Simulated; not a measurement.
# RbLi2: which structure is lowest

2 trial structures of RbLi2 are relaxed, then compared.

Computed with an electronic-structure code (DFT PBE, scalar-relativistic, plane waves, PAW, unless a step's input says otherwise).

## 1. The system as given

Symmetry: Fd-3m, No. 227, cubic system. Conventional cell: a = 8.076 Å, b = 8.076 Å, c = 8.076 Å, α = 90.00°, β = 90.00°, γ = 90.00°. Rb (site symmetry -43m) has 12 Li at 3.35 Å and 4 Rb at 3.50 Å as nearest neighbours. Around Li (site symmetry -3m) lie 6 Li at 2.86 Å.

Structure file:

```
CELL_PARAMETERS angstrom
0.00000 4.03812 4.03812
4.03812 0.00000 4.03812
4.03812 4.03812 0.00000
ATOMIC_POSITIONS crystal
Rb 0.00000 0.00000 0.00000
Rb 0.25000 0.25000 0.25000
Li 0.62500 0.62500 0.62500
Li 0.12500 0.62500 0.62500
Li 0.62500 0.62500 0.12500
Li 0.62500 0.12500 0.62500
```

This is candidate A: cubic Laves (C15) type (Fd-3m, No. 227).

## 2. A first look at the start (candidate A)

input.yaml

```yaml
crystal:
  lattice:
    - [0.0, 4.038117911, 4.038117911]
    - [4.038117911, 0.0, 4.038117911]
    - [4.038117911, 4.038117911, 0.0]
  atoms:
    - { symbol: Rb, position: [0.0, 0.0, 0.0] }
    - { symbol: Rb, position: [0.25, 0.25, 0.25] }
    - { symbol: Li, position: [0.625, 0.625, 0.625] }
    - { symbol: Li, position: [0.125, 0.625, 0.625] }
    - { symbol: Li, position: [0.625, 0.625, 0.125] }
    - { symbol: Li, position: [0.625, 0.125, 0.625] }
basis:
  ecutwfc: 420
kpoints:
  mp_grid: { grid: [4, 4, 4] }
hamiltonian:
  xc: pbe
scf:
  occupations: { method: gaussian, width: 0.1 }
  lower_state_search: "off"
output:
  forces: true
  stress: true
  eigenvalues: true
```

Started as:

```
$ dft run input.yaml --threads 1 --pin off --max-ram 2560MiB --backend cpu --events-out ev --progress --plain --runs-dir out
```

Log, shortened:

```text
[...]
SCF converged after 6 iterations
Free energy (F): -7350.513048 eV
[...]
E sigma→0 (E₀):  -7350.507077 eV
Entropy (-TS):   -0.011941 eV (-1.990 meV/atom)
Fermi energy:    5.692810 eV
[...]
--- Forces (eV/Å), atoms counted from 1 ---
  atom   1  Rb    -0.00000000    -0.00000000     0.00000000
  atom   2  Rb    -0.00000000     0.00000000     0.00000000
  atom   3  Li     0.00000000    -0.00000000    -0.00000000
  atom   4  Li     0.00000000    -0.00000000     0.00000000
  atom   5  Li     0.00000000    -0.00000000     0.00000000
  atom   6  Li     0.00000000    -0.00000000     0.00000000
[...]
--- Stress (GPa, compression-positive) ---
       10.574949      -0.000000       0.000000
        0.000000      10.574949       0.000000
        0.000000      -0.000000      10.574949
  P = ⅓ Tr σ = 10.5749 GPa (105.749 kbar)
--- Band table (eV; the first three rows and the last of 8) ---
  k-point 0: bands = ["-41.1051", "-41.0782", "-41.0782", "-41.0782", "-23.1065", "-22.8674", "-7.4954", "-7.4954", "-7.4954", "-6.9584", "-6.9584", "-6.9584", "1.9052", "5.5584", "5.9987", "5.9987", "6.2327", "6.2327", "6.2327", "7.5796", "7.5796"]
[...]
```

It took 1.7 s on 1 thread of Arm Neoverse V1, shared host; peak memory 0.32 GiB.

The probe gives pressure 10.6 GPa, largest force 0.00 eV/Å, gap on this mesh none (metal). Stress or forces are large, so a loose relaxation on a coarse mesh comes first.

## 3. A loose first relaxation (candidate A)

Edit input.yaml of step 2 so:

```diff
@@ -25 +25,6 @@
   eigenvalues: true
+relax:
+  adjacent_minimum: "off"
+  f_tol: 0.04
+  max_steps: 70
+  cell: { stress_tol: 0.4 }
```

Started as:

```
$ dft run input.yaml --threads 1 --pin off --max-ram 2560MiB --backend cpu --events-out ev --progress --plain --runs-dir out
```

Log:

```text
Warning: RAYON_NUM_THREADS=1 ignored (pool sized by the plan → 1); use --threads N
Engine: dft, aarch64-unknown-linux-gnu
Pseudopotentials: kind: paw
Pseudopotential: Rb, paw, valence charge 9, recommended cutoff 420 eV (normal), Rb.paw
Pseudopotential: Li, paw, valence charge 3, recommended cutoff 420 eV (normal), Li.paw
Functional definition: PBE
  parameter kappa = 0.804
  parameter beta = 0.06672455060314922
  exchange = pbe_x(kappa = kappa, mu = beta*pi^2/3)
  correlation = pbe_c(beta = beta)
Crystal: 6 atoms, lattice volume = 131.694 Å³
Basis set: ecut = 420 eV, 2637 PW (Γ), exchange–correlation on 80×80×80 points (8 copies of the dense FFT grid, shifted against one another)
Bands: 21, of which v1, the nominal top of the filled ones, is band 15 counted from 1 (14 counted from 0)
Symmetry: 48 space group operations
Space group: Fd-3m (ITA 227), of the structure as read, at distance tolerance 5.1e-5 Å
k-points: 8 of 64
Non-local potential: Rb, projectors of the file, l = 0: 3, l = 1: 2, l = 2: 2
Non-local potential: Li, projectors of the file, l = 0: 3, l = 1: 2, l = 2: 1
PAW form: soft (Blöchl's): semilocal exchange-correlation on the pseudo side does not see the compensation charge
PAW one-centre angular grid: Rb, 110 points (default); XC on 64 Gauss nodes
PAW one-centre angular grid: Li, 110 points (default); XC on 64 Gauss nodes
Initial density: superposition of atomic densities (neutral atoms: chi_scale 0, normalization atom), corrected by the library's trained network
Initial wavefunctions: pseudopotential atomic-orbital guess
Functional: x = pbe(κ = 0.804, μ = 0.2195149727645171), c = pbe(β = 0.06672455060314922)
SCF iter   1: F=—  HF=-7350.513692 eV  |F-HF|=—  |Δ(HF+E_count)|=         —  Δρ=1.38e-3  dr2=1.82e-3  ethr=1.77e-3  ⟨swp⟩=6.0  Hψ=869  notcnv=0
preconditioner: auto → none  [insulator: Δε(μ)=0.165 eV  Ē_g=10.533 eV  σ=0.100 eV  W_gap=0.65  n_scr=14 (ndim 8)  ℏωp=13.7 eV  f_vac=0.000  D(μ)=2.42/eV (n_scr^D=14)  ε∞_Penn≈2.7]
SCF iter   2: F=—  HF=-7350.512945 eV  |F-HF|=—  |Δ(HF+E_count)|=   7.47e-4  Δρ=4.68e-4  dr2=2.01e-4  ethr=6.08e-6  ⟨swp⟩=2.5  Hψ=321  notcnv=0
SCF iter   3: F=—  HF=-7350.513030 eV  |F-HF|=—  |Δ(HF+E_count)|=   8.46e-5  Δρ=2.07e-4  dr2=4.07e-5  ethr=6.69e-7  ⟨swp⟩=3.0  Hψ=244  notcnv=0
SCF iter   4: F=—  HF=-7350.513048 eV  |F-HF|=—  |Δ(HF+E_count)|=   1.80e-5  Δρ=2.14e-5  dr2=1.22e-6  ethr=1.36e-7  ⟨swp⟩=2.0  Hψ=234  notcnv=0
iter 5 did not close the SCF: its close was put off for the readings that it lacked (scf_convergence_deferred on its scf_iter line)
SCF iter   5: F=-7350.513048 eV  HF=-7350.513048 eV  |F-HF|=1.32e-8  |Δ(HF+E_count)|=   2.83e-7  Δρ=7.84e-6  dr2=6.03e-8  ethr=4.08e-9  ⟨swp⟩=2.0  Hψ=187  notcnv=0
SCF iter   6: F=-7350.513048 eV  HF=-7350.513048 eV  |F-HF|=1.85e-10  |Δ(HF+E_count)|=   1.98e-8  Δρ=1.20e-6  dr2=1.03e-9  ethr=2.01e-10  ⟨swp⟩=6.0  Hψ=788  notcnv=0
SCF 1 converged in 6 iterations: F = -7350.513048 eV  dr2 = 1.03e-9
relax step   1: F+E_penalty+E_count = -7350.51304760 eV  Δ(F+E_penalty+E_count) = +0.000e0 eV  max|allowed force component| = 2.467e-17 eV/Å  Δτ_max = 0.0000 Å  P = +10.575 GPa  Ω = 131.694 Å³  (6 SCF iters, dr2 threshold 1.00e-7 eV, accepted)
Crystal: 6 atoms, lattice volume = 151.909 Å³
Basis set: ecut = 420 eV, 2975 PW (Γ), exchange–correlation on 80×80×80 points (8 copies of the dense FFT grid, shifted against one another)
Initial density: handed on by an earlier stage of this run
Initial wavefunctions: those handed on with the density
iter 1 solved again at ethr=5.59e-4 eV; its pass at ethr=3.10e-3 eV (dr2=1.68e-1 eV) is discarded
SCF iter   1: F=—  HF=-7351.603456 eV  |F-HF|=—  |Δ(HF+E_count)|=         —  Δρ=5.16e-3  dr2=1.69e-1  ethr=5.59e-4  ⟨swp⟩=1.0  Hψ=988  notcnv=0
preconditioner: auto → none  [insulator: Δε(μ)=0.369 eV  Ē_g=2.753 eV  σ=0.100 eV  W_gap=0.73  n_scr=14 (ndim 8)  ℏωp=7.4 eV  f_vac=0.000  D(μ)=3.62/eV (n_scr^D=14)  ε∞_Penn≈8.2]
SCF iter   2: F=—  HF=-7351.542885 eV  |F-HF|=—  |Δ(HF+E_count)|=   6.06e-2  Δρ=1.10e-3  dr2=1.55e-3  ethr=5.59e-4  ⟨swp⟩=3.0  Hψ=272  notcnv=0
SCF iter   3: F=—  HF=-7351.543066 eV  |F-HF|=—  |Δ(HF+E_count)|=   1.81e-4  Δρ=5.80e-4  dr2=3.96e-4  ethr=5.16e-6  ⟨swp⟩=2.1  Hψ=246  notcnv=0
SCF iter   4: F=—  HF=-7351.543031 eV  |F-HF|=—  |Δ(HF+E_count)|=   3.58e-5  Δρ=1.95e-4  dr2=6.40e-5  ethr=1.32e-6  ⟨swp⟩=2.0  Hψ=254  notcnv=0
SCF iter   5: F=—  HF=-7351.543010 eV  |F-HF|=—  |Δ(HF+E_count)|=   2.07e-5  Δρ=9.73e-5  dr2=1.60e-5  ethr=2.13e-7  ⟨swp⟩=2.0  Hψ=254  notcnv=0
SCF iter   6: F=-7351.543003 eV  HF=-7351.543003 eV  |F-HF|=3.26e-7  |Δ(HF+E_count)|=   6.71e-6  Δρ=1.72e-5  dr2=4.97e-7  ethr=2.00e-9  ⟨swp⟩=4.6  Hψ=878  notcnv=0
SCF 2 converged in 6 iterations: F = -7351.543003 eV  dr2 = 4.97e-7
relax step   2: F+E_penalty+E_count = -7351.54300300 eV  Δ(F+E_penalty+E_count) = -1.030e0 eV  max|allowed force component| = 3.508e-17 eV/Å  Δτ_max = 0.0000 Å  P = +6.142 GPa  Ω = 151.909 Å³  energy of the carried Pulay correction = -2.807e-4 eV  (6 SCF iters, dr2 threshold 6.00e-7 eV, accepted)
Crystal: 6 atoms, lattice volume = 174.093 Å³
Basis set: ecut = 420 eV, 3479 PW (Γ), exchange–correlation on 80×80×80 points (8 copies of the dense FFT grid, shifted against one another)
iter 1 solved again at ethr=4.59e-4 eV; its pass at ethr=3.10e-3 eV (dr2=1.38e-1 eV) is discarded
SCF iter   1: F=—  HF=-7352.224821 eV  |F-HF|=—  |Δ(HF+E_count)|=         —  Δρ=4.15e-3  dr2=1.39e-1  ethr=4.59e-4  ⟨swp⟩=1.0  Hψ=1008  notcnv=0
preconditioner: auto → Resta (q_TF=auto, 2.035 Å⁻¹)  ε∞=7.7  [insulator: Δε(μ)=0.342 eV  Ē_g=2.671 eV  σ=0.100 eV  W_gap=0.86  n_scr=26 (ndim 8)  ℏωp=6.9 eV  f_vac=0.000  D(μ)=3.96/eV (n_scr^D=26)  ε∞_Penn≈7.7]
SCF iter   2: F=—  HF=-7352.193298 eV  |F-HF|=—  |Δ(HF+E_count)|=   3.15e-2  Δρ=2.37e-3  dr2=5.04e-2  ethr=4.59e-4  ⟨swp⟩=1.1  Hψ=169  notcnv=0
SCF iter   3: F=—  HF=-7352.176385 eV  |F-HF|=—  |Δ(HF+E_count)|=   1.69e-2  Δρ=5.70e-4  dr2=7.12e-4  ethr=1.68e-4  ⟨swp⟩=2.0  Hψ=232  notcnv=0
SCF iter   4: F=—  HF=-7352.176238 eV  |F-HF|=—  |Δ(HF+E_count)|=   1.47e-4  Δρ=2.24e-4  dr2=1.35e-4  ethr=2.37e-6  ⟨swp⟩=2.4  Hψ=252  notcnv=0
SCF iter   5: F=—  HF=-7352.176230 eV  |F-HF|=—  |Δ(HF+E_count)|=   8.25e-6  Δρ=6.68e-5  dr2=1.11e-5  ethr=4.51e-7  ⟨swp⟩=2.1  Hψ=230  notcnv=0
SCF iter   6: F=—  HF=-7352.176226 eV  |F-HF|=—  |Δ(HF+E_count)|=   3.40e-6  Δρ=2.14e-5  dr2=5.59e-7  ethr=2.00e-9  ⟨swp⟩=6.1  Hψ=999  notcnv=0
SCF iter   7: F=-7352.176226 eV  HF=-7352.176226 eV  |F-HF|=4.79e-9  |Δ(HF+E_count)|=   2.43e-7  Δρ=1.99e-6  dr2=6.30e-9  ethr=1.86e-9  ⟨swp⟩=4.1  Hψ=544  notcnv=0
SCF 3 converged in 7 iterations: F = -7352.176226 eV  dr2 = 6.30e-9
relax step   3: F+E_penalty+E_count = -7352.17622621 eV  Δ(F+E_penalty+E_count) = -6.332e-1 eV  max|allowed force component| = 4.742e-17 eV/Å  Δτ_max = 0.0000 Å  P = +3.257 GPa  Ω = 174.093 Å³  energy of the carried Pulay correction = -5.465e-4 eV  (7 SCF iters, dr2 threshold 6.00e-7 eV, accepted)
Crystal: 6 atoms, lattice volume = 197.948 Å³
Basis set: ecut = 420 eV, 3839 PW (Γ), exchange–correlation on 80×80×80 points (8 copies of the dense FFT grid, shifted against one another)
iter 1 solved again at ethr=3.47e-4 eV; its pass at ethr=3.10e-3 eV (dr2=1.04e-1 eV) is discarded
SCF iter   1: F=—  HF=-7352.547165 eV  |F-HF|=—  |Δ(HF+E_count)|=         —  Δρ=3.24e-3  dr2=1.05e-1  ethr=3.47e-4  ⟨swp⟩=1.1  Hψ=1058  notcnv=0
preconditioner: auto → Resta (q_TF=auto, 1.992 Å⁻¹)  ε∞=7.3  [insulator: Δε(μ)=0.266 eV  Ē_g=2.583 eV  σ=0.100 eV  W_gap=0.86  n_scr=26 (ndim 8)  ℏωp=6.5 eV  f_vac=0.000  D(μ)=4.00/eV (n_scr^D=14)  ε∞_Penn≈7.3]
SCF iter   2: F=—  HF=-7352.524075 eV  |F-HF|=—  |Δ(HF+E_count)|=   2.31e-2  Δρ=1.92e-3  dr2=4.10e-2  ethr=3.47e-4  ⟨swp⟩=1.0  Hψ=168  notcnv=0
SCF iter   3: F=—  HF=-7352.510357 eV  |F-HF|=—  |Δ(HF+E_count)|=   1.37e-2  Δρ=4.54e-4  dr2=5.41e-4  ethr=1.37e-4  ⟨swp⟩=2.0  Hψ=190  notcnv=0
SCF iter   4: F=—  HF=-7352.510408 eV  |F-HF|=—  |Δ(HF+E_count)|=   5.03e-5  Δρ=1.34e-4  dr2=6.70e-5  ethr=1.80e-6  ⟨swp⟩=2.1  Hψ=287  notcnv=0
SCF iter   5: F=—  HF=-7352.510400 eV  |F-HF|=—  |Δ(HF+E_count)|=   7.62e-6  Δρ=3.48e-5  dr2=6.27e-6  ethr=2.23e-7  ⟨swp⟩=2.1  Hψ=290  notcnv=0
SCF iter   6: F=-7352.510399 eV  HF=-7352.510400 eV  |F-HF|=1.51e-7  |Δ(HF+E_count)|=   6.46e-7  Δρ=9.15e-6  dr2=3.02e-7  ethr=2.00e-9  ⟨swp⟩=9.6  Hψ=991  notcnv=0
SCF 4 converged in 6 iterations: F = -7352.510399 eV  dr2 = 3.02e-7
relax step   4: F+E_penalty+E_count = -7352.51039937 eV  Δ(F+E_penalty+E_count) = -3.342e-1 eV  max|allowed force component| = 4.664e-17 eV/Å  Δτ_max = 0.0000 Å  P = +1.388 GPa  Ω = 197.948 Å³  energy of the carried Pulay correction = -7.932e-4 eV  (6 SCF iters, dr2 threshold 6.00e-7 eV, accepted)
Crystal: 6 atoms, lattice volume = 225.017 Å³
Basis set: ecut = 420 eV, 4477 PW (Γ), exchange–correlation on 80×80×80 points (8 copies of the dense FFT grid, shifted against one another)
iter 1 solved again at ethr=2.39e-4 eV; its pass at ethr=3.10e-3 eV (dr2=7.18e-2 eV) is discarded
SCF iter   1: F=—  HF=-7352.652092 eV  |F-HF|=—  |Δ(HF+E_count)|=         —  Δρ=2.42e-3  dr2=7.23e-2  ethr=2.39e-4  ⟨swp⟩=1.1  Hψ=1036  notcnv=0
preconditioner: auto → Resta (q_TF=auto, 1.950 Å⁻¹)  ε∞=7.0  [insulator: Δε(μ)=0.155 eV  Ē_g=2.483 eV  σ=0.100 eV  W_gap=0.67  n_scr=26 (ndim 8)  ℏωp=6.1 eV  f_vac=0.000  D(μ)=4.29/eV (n_scr^D=26)  ε∞_Penn≈7.0]
SCF iter   2: F=—  HF=-7352.636109 eV  |F-HF|=—  |Δ(HF+E_count)|=   1.60e-2  Δρ=1.50e-3  dr2=3.05e-2  ethr=2.39e-4  ⟨swp⟩=1.0  Hψ=168  notcnv=0
SCF iter   3: F=—  HF=-7352.625460 eV  |F-HF|=—  |Δ(HF+E_count)|=   1.06e-2  Δρ=3.36e-4  dr2=3.35e-4  ethr=1.02e-4  ⟨swp⟩=2.0  Hψ=192  notcnv=0
SCF iter   4: F=—  HF=-7352.625485 eV  |F-HF|=—  |Δ(HF+E_count)|=   2.47e-5  Δρ=1.37e-4  dr2=7.41e-5  ethr=1.12e-6  ⟨swp⟩=2.1  Hψ=284  notcnv=0
SCF iter   5: F=—  HF=-7352.625485 eV  |F-HF|=—  |Δ(HF+E_count)|=   6.43e-7  Δρ=3.19e-5  dr2=6.80e-6  ethr=2.47e-7  ⟨swp⟩=1.0  Hψ=168  notcnv=0
SCF iter   6: F=-7352.625484 eV  HF=-7352.625485 eV  |F-HF|=2.11e-7  |Δ(HF+E_count)|=   7.82e-7  Δρ=8.68e-6  dr2=4.76e-7  ethr=2.00e-9  ⟨swp⟩=7.5  Hψ=1056  notcnv=0
SCF 5 converged in 6 iterations: F = -7352.625484 eV  dr2 = 4.76e-7
relax step   5: F+E_penalty+E_count = -7352.62548448 eV  Δ(F+E_penalty+E_count) = -1.151e-1 eV  max|allowed force component| = 4.163e-17 eV/Å  Δτ_max = 0.0000 Å  P = +0.076 GPa  Ω = 225.017 Å³  energy of the carried Pulay correction = -1.034e-3 eV  (6 SCF iters, dr2 threshold 6.00e-7 eV, accepted)
Basis set: ecut = 420 eV, 4477 PW (Γ), exchange–correlation on 96×96×96 points (8 copies of the dense FFT grid, shifted against one another)
Initial wavefunctions: pseudopotential atomic-orbital guess (no wavefunctions were taken with the density)
iter 1 solved again at ethr=3.74e-7 eV; its pass at ethr=3.10e-3 eV (dr2=1.12e-4 eV) is discarded
SCF iter   1: F=—  HF=-7352.637124 eV  |F-HF|=—  |Δ(HF+E_count)|=         —  Δρ=7.17e-4  dr2=7.72e-5  ethr=3.74e-7  ⟨swp⟩=3.1  Hψ=1327  notcnv=0
preconditioner: auto → Resta (q_TF=auto, 1.950 Å⁻¹)  ε∞=6.8  [insulator: Δε(μ)=0.149 eV  Ē_g=2.517 eV  σ=0.100 eV  W_gap=0.66  n_scr=26 (ndim 8)  ℏωp=6.1 eV  f_vac=0.000  D(μ)=4.37/eV (n_scr^D=26)  ε∞_Penn≈6.8]
SCF iter   2: F=—  HF=-7352.644326 eV  |F-HF|=—  |Δ(HF+E_count)|=   7.20e-3  Δρ=3.63e-4  dr2=1.38e-5  ethr=2.57e-7  ⟨swp⟩=2.0  Hψ=296  notcnv=0
SCF iter   3: F=—  HF=-7352.646402 eV  |F-HF|=—  |Δ(HF+E_count)|=   2.08e-3  Δρ=4.54e-5  dr2=3.27e-6  ethr=4.61e-8  ⟨swp⟩=2.0  Hψ=296  notcnv=0
SCF iter   4: F=—  HF=-7352.646357 eV  |F-HF|=—  |Δ(HF+E_count)|=   4.46e-5  Δρ=4.54e-6  dr2=9.29e-8  ethr=1.09e-8  ⟨swp⟩=2.5  Hψ=254  notcnv=0
SCF iter   5: F=-7352.646357 eV  HF=-7352.646357 eV  |F-HF|=1.19e-10  |Δ(HF+E_count)|=   7.80e-8  Δρ=8.60e-7  dr2=3.46e-9  ethr=1.28e-11  ⟨swp⟩=4.5  Hψ=731  notcnv=0
SCF 6 converged in 5 iterations: F = -7352.646357 eV  dr2 = 3.46e-9
relax step   6: F+E_penalty+E_count = -7352.64635714 eV  Δ(F+E_penalty+E_count) = -2.087e-2 eV  max|allowed force component| = 7.247e-17 eV/Å  Δτ_max = 0.0000 Å  P = +0.216 GPa  Ω = 225.017 Å³  stress off target by 2.16e-1 GPa  SCF on the basis re-selected at this cell (its energy is not comparable with the rows above)  (5 SCF iters)
basis re-selected at this cell: Δ(F+E_penalty+E_count) = -2.087e-2 eV, ΔP = +0.141 GPa vs the last step (what re-selecting the basis moved, of the pressure what is left beyond the Pulay correction that the steps carried, after the strain that the cell walked since its last selection, with what the two solves' SCF thresholds leave and, on support functions, any second-order correction that the steps lacked; it is no measure of the basis error at this ecutwfc). The dense FFT grid was sized anew with the basis: this SCF ran on 48×48×48 points, the steps before it on 40×40×40, so part of this shift can come from that change (see relax.cell in the input reference). This SCF's stress stands 2.16e-1 GPa from its target on what of the cell is left free (relax.cell.stress_tol is 4.00e-1 GPa) and its largest allowed force component is 7.25e-17 eV/Å (relax.f_tol is 4.00e-2 eV/Å): within both
SCF converged after 5 iterations
Free energy (F): -7352.646357 eV
Harris-Foulkes:  -7352.646357 eV  (|F-HF|=1.19e-10)
Internal energy: -7352.624481 eV  (E = F + TS)
E sigma→0 (E₀):  -7352.635419 eV
Entropy (-TS):   -0.021876 eV (-3.646 meV/atom)
Fermi energy:    2.479077 eV
--- Per-component energies (eV) ---
  E_band       = -580.255935
  E_kinetic    = 465.895320
  E_local      = -1835.613521  (includes V_loc(G=0)·N_el)
  E_nonlocal   = 214.277905
  E_hartree    = 510.798750
  E_xc         = -298.589822
  E_vxc        = -321.957675  (∫ρ·V_xc dr)
  E_paw        = -5320.029712  (= ΣΔE_a)
  E_vpaw       = -124.455490  (= ΣTr[D̂ρ^β])
  E_aug_tail   = 0.000069  (compensation charges beyond the density's cutoff)
  E_ewald      = -1089.363470
  E_smearing   = -0.021876  (= −TS)
  E_closure    = 0.000000  (closes the sum)
  Σ components = -7352.646357   (vs F -7352.646357, Δ=0.00e0)
--- Forces (eV/Å), atoms counted from 1 ---
  atom   1  Rb     0.00000000    -0.00000000     0.00000000
  atom   2  Rb    -0.00000000     0.00000000     0.00000000
  atom   3  Li    -0.00000000     0.00000000     0.00000000
  atom   4  Li    -0.00000000     0.00000000     0.00000000
  atom   5  Li    -0.00000000    -0.00000000     0.00000000
  atom   6  Li    -0.00000000     0.00000000    -0.00000000
  max |Σ_I F_I| component: 3.70e-17 eV/Å
--- Stress (GPa, compression-positive) ---
        0.216346       0.000000       0.000000
        0.000000       0.216346       0.000000
        0.000000       0.000000       0.216346
  P = ⅓ Tr σ = 0.2163 GPa (2.163 kbar)
--- Band table (eV; the first three rows and the last of 8) ---
  k-point 0: bands = ["-45.0502", "-45.0472", "-45.0472", "-45.0472", "-26.0801", "-26.0480", "-10.2650", "-10.2650", "-10.2650", "-10.1187", "-10.1187", "-10.1187", "-0.6536", "2.5353", "2.9465", "2.9465", "2.9465", "3.3442", "3.3442", "3.8638", "3.8638"]
  k-point 1: bands = ["-45.0499", "-45.0475", "-45.0472", "-45.0472", "-26.0768", "-26.0513", "-10.2755", "-10.2755", "-10.2681", "-10.1193", "-10.1084", "-10.1084", "-0.3378", "1.7275", "2.5904", "2.8769", "2.8769", "3.2663", "3.2663", "4.2909", "4.2909"]
  k-point 2: bands = ["-45.0495", "-45.0480", "-45.0472", "-45.0472", "-26.0721", "-26.0560", "-10.2849", "-10.2849", "-10.2714", "-10.1198", "-10.0993", "-10.0993", "0.4871", "0.5586", "2.5442", "2.7672", "2.7672", "3.3511", "3.3511", "4.4331", "4.6806"]
  k-point 7: bands = ["-45.0487", "-45.0487", "-45.0472", "-45.0472", "-26.0640", "-26.0640", "-10.3054", "-10.3054", "-10.1950", "-10.1950", "-10.0807", "-10.0807", "0.9534", "0.9534", "1.5666", "1.5666", "3.7112", "3.7112", "3.7146", "3.7146", "5.2946"]
--- Relaxed structure (5 steps of the walk, 5 accepted, 1 SCFs on fresh bases) ---
  F+E_penalty+E_count = -7352.64635714 eV   max|allowed force component| = 7.247e-17 eV/Å   (the final SCF, on the basis selected at the relaxed cell)
  cell:  # Å, volume = 225.0166 Å³
    - [-1.2228894901206892e-33, 4.8275654609560945, 4.8275654609560945]
    - [4.8275654609560945, 1.2260759176729773e-34, 4.8275654609560945]
    - [4.8275654609560945, 4.8275654609560945, 3.6463756110409094e-34]
  atoms:
    - { symbol: Rb, position: [4.362120451458827e-34, -1.959785746157871e-34, -3.6144215259253785e-34] }
    - { symbol: Rb, position: [0.25, 0.25, 0.25] }
    - { symbol: Li, position: [0.6250000000000001, 0.6250000000000001, 0.6250000000000001] }
    - { symbol: Li, position: [0.125, 0.6250000000000001, 0.6250000000000002] }
    - { symbol: Li, position: [0.6250000000000001, 0.6250000000000001, 0.125] }
    - { symbol: Li, position: [0.6250000000000001, 0.125, 0.6250000000000002] }
```

Wall time 13 s (1 thread of Arm Neoverse V1, shared host); peak memory 0.39 GiB.

The steps of the relaxation:

```csv
step,E - E(step 1) (eV/cell),largest force component (eV/Å),pressure (GPa),volume (Å³)
1,0.0000,0.0000,10.57,131.69
2,-1.0300,0.0000,6.14,151.91
3,-1.6632,0.0000,3.26,174.09
4,-1.9974,0.0000,1.39,197.95
5,-2.1124,0.0000,0.08,225.02
6,-2.1333,0.0000,0.22,225.02
```

Step 1 is the start. Step 6 repeats the geometry before it on a plane-wave basis chosen anew for that cell, so its energy need not be comparable with the rows above.

Lengths and angles in the start's conventional setting:

|  | before | after | change |
| --- | --- | --- | --- |
| a (Å) | 8.076 | 9.655 | +19.5 % |
| b (Å) | 8.076 | 9.655 | +19.5 % |
| c (Å) | 8.076 | 9.655 | +19.5 % |
| volume (Å³/atom) | 21.95 | 37.50 | +70.9 % |
| shortest distance (Å) | 2.855 | 3.414 | +19.5 % |
| space group (0.01 Å) | Fd-3m | Fd-3m | same |

Forces and stress were held to the start's 48 operations: a distortion of lower symmetry was not tested.

(Part 1 of 4 ends here.)
